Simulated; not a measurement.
# BeH2: a trial structure relaxed

The task: take a trial cell of BeH2 to zero force and stress.

Program: an electronic-structure code. Level of theory: DFT PBE, scalar-relativistic, plane waves, PAW. These are calculated values, not measurements.

**1. The system as given**

The structure is tetragonal, space group I4_122 (No. 98). Conventional cell: a = 7.169 Å, b = 7.169 Å, c = 4.287 Å, α = 90.00°, β = 90.00°, γ = 90.00°. Around Be (site symmetry 222) lie 4 H at 1.32 Å. Be (site symmetry 2) has 4 H at 1.15 to 1.21 Å as nearest neighbours. H (site symmetry 1) is surrounded by 2 Be at 1.21 to 1.32 Å. H (site symmetry 2) has 2 Be at 1.15 Å as nearest neighbours.

Structure file:

```
CELL_PARAMETERS angstrom
-3.58445 3.58445 2.14351
3.58445 -3.58445 2.14351
3.58445 3.58445 -2.14351
ATOMIC_POSITIONS crystal
Be 0.50000 0.50000 0.00000
Be 0.25000 0.75000 0.50000
Be 0.82518 0.62500 0.70018
Be 0.92482 0.12500 0.29982
Be 0.37500 0.17482 0.29982
Be 0.87500 0.07518 0.70018
H 0.65437 0.61122 0.82332
H 0.78790 0.83105 0.17668
H 0.38878 0.34563 0.17668
H 0.16895 0.21210 0.82332
H 0.96210 0.63878 0.54315
H 0.09563 0.41895 0.45685
H 0.36122 0.03790 0.45685
H 0.58105 0.90437 0.54315
H 0.59381 0.40619 0.50000
H 0.84381 0.84381 0.68762
H 0.15619 0.15619 0.31238
H 0.90619 0.09381 0.50000
```

A structure generator made this guess: 4-connected net, bridging atoms on its edges, bridges bent (I4_122, No. 98). The dimensions are guesses.

**2. Probe: one point on a coarse mesh**

input.yaml

```yaml
crystal:
  lattice:
    - [-3.58444897, 3.58444897, 2.143507]
    - [3.58444897, -3.58444897, 2.143507]
    - [3.58444897, 3.58444897, -2.143507]
  atoms:
    - { symbol: Be, position: [0.5, 0.5, 0.0] }
    - { symbol: Be, position: [0.25, 0.75, 0.5] }
    - { symbol: Be, position: [0.82517507, 0.625, 0.70017507] }
    - { symbol: Be, position: [0.92482493, 0.125, 0.29982493] }
    - { symbol: Be, position: [0.375, 0.17482493, 0.29982493] }
    - { symbol: Be, position: [0.875, 0.07517507, 0.70017507] }
    - { symbol: H, position: [0.65436877, 0.61121864, 0.82332334] }
    - { symbol: H, position: [0.7878953, 0.83104543, 0.17667666] }
    - { symbol: H, position: [0.38878136, 0.34563123, 0.17667666] }
    - { symbol: H, position: [0.16895457, 0.2121047, 0.82332334] }
    - { symbol: H, position: [0.9621047, 0.63878136, 0.54315012] }
    - { symbol: H, position: [0.09563123, 0.41895457, 0.45684988] }
    - { symbol: H, position: [0.36121864, 0.0378953, 0.45684988] }
    - { symbol: H, position: [0.58104543, 0.90436877, 0.54315012] }
    - { symbol: H, position: [0.59380915, 0.40619085, 0.5] }
    - { symbol: H, position: [0.84380915, 0.84380915, 0.6876183] }
    - { symbol: H, position: [0.15619085, 0.15619085, 0.3123817] }
    - { symbol: H, position: [0.90619085, 0.09380915, 0.5] }
basis:
  ecutwfc: 420
kpoints:
  mp_grid: { grid: [6, 6, 6] }
hamiltonian:
  xc: pbe
scf:
  occupations: { method: gaussian, width: 0.1 }
  lower_state_search: "off"
output:
  forces: true
  stress: true
  eigenvalues: true
```

Started as:

```sh
dft run input.yaml --threads 1 --pin off --max-ram 2560MiB --backend cpu --events-out ev --progress --plain --runs-dir out
```

What it wrote, cut to the lines that bear on the results:

```text
[...]
SCF converged after 7 iterations
Free energy (F): -731.060723 eV
[...]
E sigma→0 (E₀):  -731.060722 eV
Entropy (-TS):   -0.000001 eV (-0.000 meV/atom)
Fermi energy:    2.812302 eV
[...]
--- Forces (eV/Å), atoms counted from 1 ---
  atom   1  Be    -0.00000000    -0.00000000     0.00000000
  atom   2  Be    -0.00000000     0.00000000    -0.00000000
  atom   3  Be    -0.00000000     3.76807855    -0.00000000
  atom   4  Be    -0.00000000    -3.76807855     0.00000000
  atom   5  Be    -3.76807855    -0.00000000     0.00000000
  atom   6  Be     3.76807855    -0.00000000     0.00000000
  atom   7  H      1.07875071     1.14211741    -1.65669494
  atom   8  H     -1.07875071    -1.14211741    -1.65669494
[...]
--- Stress (GPa, compression-positive) ---
       44.465230       0.000000       0.000000
        0.000000      44.465230       0.000000
        0.000000       0.000000      48.440038
  P = ⅓ Tr σ = 45.7902 GPa (457.902 kbar)
--- Band table (eV; the first three rows and the last of 30) ---
  k-point 0: bands = ["-9.5953", "-6.3100", "-5.9614", "-5.9614", "-3.7215", "-2.4817", "-2.0409", "-1.8431", "-1.8431", "-0.5761", "1.1557", "1.1557", "4.5352", "5.8240", "5.8240", "7.1474", "7.3320", "7.7632", "7.7632", "10.5920", "11.0246"]
[...]
```

Run time: 14 s. Hardware: 1 thread of Arm Neoverse N1, shared host; peak memory 0.35 GiB.

From the probe: pressure 45.8 GPa, largest force 3.77 eV/Å, gap on this mesh 0.54 eV. A cheap, loose relaxation comes first.

(Continued in part 2 of 3.)
